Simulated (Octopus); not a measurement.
# A workflow on SnHBrOF2 (SMILES [OH][Sn]([F])([F])[Br]), part 2 of 2

Octopus 16.4.

## Step 3: The polarisability at PZ81 LDA (scalar, in the pseudopotentials, hscv_pbe potentials, box margin 3.5 angstrom, extra states 0, frequencies ev (0) eV, grid spacing 0.18 angstrom) (run 2)

Run with:

```console
OMP_NUM_THREADS=1 octopus > em_resp.log
```

What it wrote:

```text
Version                : 16.4
************************** Calculation Mode **************************
Input: [CalculationMode = em_resp]
Input: [SpinComponents = unpolarized]
******************************* Space ********************************
Octopus will run in 3 dimension(s).
Octopus will treat the system as periodic in 0 dimension(s).
Input: [AllElectronType = no]
Input: [PseudopotentialSet = hscv_pbe]
Reading Coordinates from Coordinates block
****************************** Species *******************************
  Species 'O'
    type             : pseudopotential
    file format      : QSO
    valence charge   : 6.0
    atomic number    :   8
    form on file     : semilocal
    orbital origin   : from file
    lmax             : 1
    llocal           : 1
    projectors per l : 1
    total projectors : 1
    application form : kleinman-bylander
    orbitals         :  4
    bound orbitals   :  4
  Species 'Sn'
    type             : pseudopotential
    file format      : QSO
    valence charge   : 14.0
    atomic number    :  50
    form on file     : semilocal
    orbital origin   : from file
    lmax             : 2
    llocal           : 0
    projectors per l : 1
    total projectors : 2
    application form : kleinman-bylander
    orbitals         :  9
    bound orbitals   :  9
  Species 'F'
    type             : pseudopotential
    file format      : QSO
    valence charge   : 7.0
    atomic number    :   9
    form on file     : semilocal
    orbital origin   : from file
    lmax             : 1
    llocal           : 1
    projectors per l : 1
    total projectors : 1
    application form : kleinman-bylander
    orbitals         :  4
    bound orbitals   :  4
** Warning:
**   Eigenstate for l =  2 is not normalized
**   (abs(1 - norm) =     0.037018)
  Species 'Br'
    type             : pseudopotential
    file format      : QSO
    valence charge   : 7.0
    atomic number    :  35
    form on file     : semilocal
    orbital origin   : from file
    lmax             : 2
    llocal           : 2
    projectors per l : 1
    total projectors : 2
    application form : kleinman-bylander
    orbitals         :  2
    bound orbitals   :  2
  Species 'H'
    type             : pseudopotential
    file format      : QSO
    valence charge   : 1.0
    atomic number    :   1
    form on file     : semilocal
    orbital origin   : from file
    lmax             : 0
    llocal           : 0
    projectors per l : 1
    total projectors : 0
    application form : local
    orbitals         :  1
    bound orbitals   :  1
***************************** Symmetries *****************************
Symmetry elements :
Symmetry group    : C1
Input: [CurvMethod = curv_affine]
Input: [DerivativesStencil = stencil_star]
Input: [SmearingFunction = semiconducting]
Input: [SymmetrizeDensity = no]
******************************* States *******************************
Total electronic charge  =       42.000
Number of states         =       21
States block-size        =        4
************************** Parallelization ***************************
Info: Octopus will run in *serial*
******************************** Grid ********************************
Simulation Box:
  Type = minimum
  Radius  [A] =   3.500
Main mesh:
  Spacing [A] = ( 0.180, 0.180, 0.180)    volume/point [A^3] =      0.00583
  # inner mesh =      84097
  # total mesh =     122203
  Grid Cutoff [eV] =  1160.586810    Grid Cutoff [Ry] =    85.301565
Input: [StatesPack = yes]
** Warning:
**   The XCFunctional that you selected does not match the one used
**   to generate the pseudopotentials.
Input: [StatesOrthogonalization = cholesky_serial]
**************************** Theory Level ****************************
Input: [TheoryLevel = kohn_sham]
Exchange-correlation:
  Exchange
    Slater exchange (LDA)
  Correlation
    Perdew & Zunger (Modified) (LDA)
****************************** Hartree *******************************
Input: [DressedOrbitals = no]
The chosen Poisson solver is 'interpolating scaling functions'
Input: [FilterPotentials = filter_TS]
Info: Pseudopotential for O
  Radii for localized parts:
    local part     =  1.5 A
    non-local part =  0.8 A
    orbitals       =  3.8 A
Info: Pseudopotential for Sn
  Radii for localized parts:
    local part     =  1.8 A
    non-local part =  1.6 A
    orbitals       =  6.2 A
Info: Pseudopotential for F
  Radii for localized parts:
    local part     =  1.7 A
    non-local part =  0.7 A
    orbitals       =  3.5 A
Info: Pseudopotential for Br
  Radii for localized parts:
    local part     =  1.4 A
    non-local part =  1.2 A
    orbitals       =  4.5 A
Info: Pseudopotential for H
  Radii for localized parts:
    local part     =  1.1 A
    non-local part =  0.0 A
    orbitals       =  4.6 A
Input: [RelativisticCorrection = non_relativistic]
Input: [DFTULevel = dft_u_none]
Input: [MagneticConstrain = 0]
****************** Approximate memory requirements *******************
Mesh
  global  :       0.9 MiB
  local   :       3.7 MiB
  total   :       4.7 MiB
States
  real    :      19.6 MiB (par_kpoints + par_states + par_domains)
  complex :      39.2 MiB (par_kpoints + par_states + par_domains)
Info: Generating external potential
      done.
[... 15 lines left out ...]
** Warning:
[... 11 lines left out ...]
** Warning:
[... 9 lines left out ...]
** Warning:
[... 1 line left out ...]
** Warning:
[... 1 line left out ...]
** Warning:
[... 129 lines left out ...]
Info: SCF for response converged in   14 iterations.
[... 56 lines left out ...]
Info: SCF for response converged in   15 iterations.
[... 26 lines left out ...]
    1    3            0.205247       9        0.767900E-02
[... 18 lines of this table left out ...]
SCF Residual:     0.758891E+00 (abs),     0.180688E-01 (rel)
--------------------------------------------
LR SCF Iteration:   4
Frequency:             0.000000 Eta :             0.000000
   ik  ist                norm   iters            residual
    1    1            0.097329       9        0.535162E-02
    1    2            0.091985       9        0.444366E-02
    1    3            0.173542       9        0.722384E-02
[... 18 lines of this table left out ...]
SCF Residual:     0.236494E+00 (abs),     0.563081E-02 (rel)
--------------------------------------------
LR SCF Iteration:   5
Frequency:             0.000000 Eta :             0.000000
   ik  ist                norm   iters            residual
    1    1            0.096033       9        0.160693E-02
    1    2            0.090141       9        0.179336E-02
    1    3            0.176180       9        0.187765E-02
[... 18 lines of this table left out ...]
SCF Residual:     0.685158E-01 (abs),     0.163133E-02 (rel)
--------------------------------------------
LR SCF Iteration:   6
Frequency:             0.000000 Eta :             0.000000
   ik  ist                norm   iters            residual
    1    1            0.095261       9        0.430525E-03
    1    2            0.089574       9        0.565380E-03
    1    3            0.176116       9        0.442023E-03
[... 18 lines of this table left out ...]
SCF Residual:     0.292970E-01 (abs),     0.697547E-03 (rel)
--------------------------------------------
LR SCF Iteration:   7
Frequency:             0.000000 Eta :             0.000000
   ik  ist                norm   iters            residual
    1    1            0.094958       9        0.211482E-03
    1    2            0.089339       9        0.251197E-03
    1    3            0.175610       9        0.212633E-03
[... 18 lines of this table left out ...]
SCF Residual:     0.943211E-02 (abs),     0.224574E-03 (rel)
--------------------------------------------
LR SCF Iteration:   8
Frequency:             0.000000 Eta :             0.000000
   ik  ist                norm   iters            residual
    1    1            0.094806      17        0.926930E-04
    1    2            0.089213      17        0.704378E-04
    1    3            0.175363      17        0.315892E-04
[... 18 lines of this table left out ...]
SCF Residual:     0.385501E-02 (abs),     0.917859E-04 (rel)
--------------------------------------------
LR SCF Iteration:   9
Frequency:             0.000000 Eta :             0.000000
   ik  ist                norm   iters            residual
    1    1            0.094800      21        0.291382E-04
    1    2            0.089203      21        0.347370E-04
    1    3            0.175359      21        0.145305E-04
[... 18 lines of this table left out ...]
SCF Residual:     0.154826E-02 (abs),     0.368634E-04 (rel)
--------------------------------------------
LR SCF Iteration:  10
Frequency:             0.000000 Eta :             0.000000
   ik  ist                norm   iters            residual
    1    1            0.094821      22        0.143286E-04
    1    2            0.089217      22        0.127905E-04
    1    3            0.175404      22        0.730397E-05
[... 18 lines of this table left out ...]
SCF Residual:     0.495593E-03 (abs),     0.117998E-04 (rel)
--------------------------------------------
LR SCF Iteration:  11
Frequency:             0.000000 Eta :             0.000000
   ik  ist                norm   iters            residual
    1    1            0.094822      22        0.307985E-05
    1    2            0.089218      22        0.487189E-05
    1    3            0.175405      22        0.306239E-05
[... 18 lines of this table left out ...]
SCF Residual:     0.217755E-03 (abs),     0.518465E-05 (rel)
--------------------------------------------
LR SCF Iteration:  12
Frequency:             0.000000 Eta :             0.000000
   ik  ist                norm   iters            residual
    1    1            0.094821      21        0.164083E-05
    1    2            0.089218      21        0.192146E-05
    1    3            0.175402      21        0.193812E-05
[... 18 lines of this table left out ...]
SCF Residual:     0.672451E-04 (abs),     0.160107E-05 (rel)
--------------------------------------------
LR SCF Iteration:  13
Frequency:             0.000000 Eta :             0.000000
   ik  ist                norm   iters            residual
    1    1            0.094820      22        0.459750E-06
    1    2            0.089217      22        0.532278E-06
    1    3            0.175400      22        0.773737E-06
[... 18 lines of this table left out ...]
SCF Residual:     0.305164E-04 (abs),     0.726580E-06 (rel)
--------------------------------------------
LR SCF Iteration:  14
Frequency:             0.000000 Eta :             0.000000
   ik  ist                norm   iters            residual
    1    1            0.094820       5        0.867719E-06
    1    2            0.089217       0        0.944007E-06
    1    3            0.175400       5        0.876327E-06
[... 18 lines of this table left out ...]
SCF Residual:     0.153601E-04 (abs),     0.365716E-06 (rel)
--------------------------------------------
LR SCF Iteration:  15
Frequency:             0.000000 Eta :             0.000000
   ik  ist                norm   iters            residual
    1    1            0.094820       0        0.980265E-06
    1    2            0.089217       7        0.821780E-06
    1    3            0.175400       7        0.723921E-06
[... 18 lines of this table left out ...]
SCF Residual:     0.259486E-05 (abs),     0.617823E-07 (rel)
--------------------------------------------
Info: SCF for response converged in   15 iterations.
      Total Hamiltonian applications:    5604
Info: Calculating polarizabilities.
Octopus emitted 5 warnings.
Octopus used 2 experimental features:
  Since you used one or more experimental features, results are likely
  wrong and should not  be considered as valid scientific data.  Check
  or contact the octopus developers for details.
```

It took 44 s on 1 thread of Arm Neoverse V2, shared host; peak memory 0.17 GiB.

## Step 4: What came out

This closing draws on all 2 parts.

```
                                   quantity          value
              run 1, PZ81 LDA: total energy  -145.59192 Eh
             run 1, PZ81 LDA: dipole moment         3.10 D
               run 1, PZ81 LDA: HOMO energy       -8.17 eV
run 2, PZ81 LDA: mean static polarisability     64.1 bohr³
```
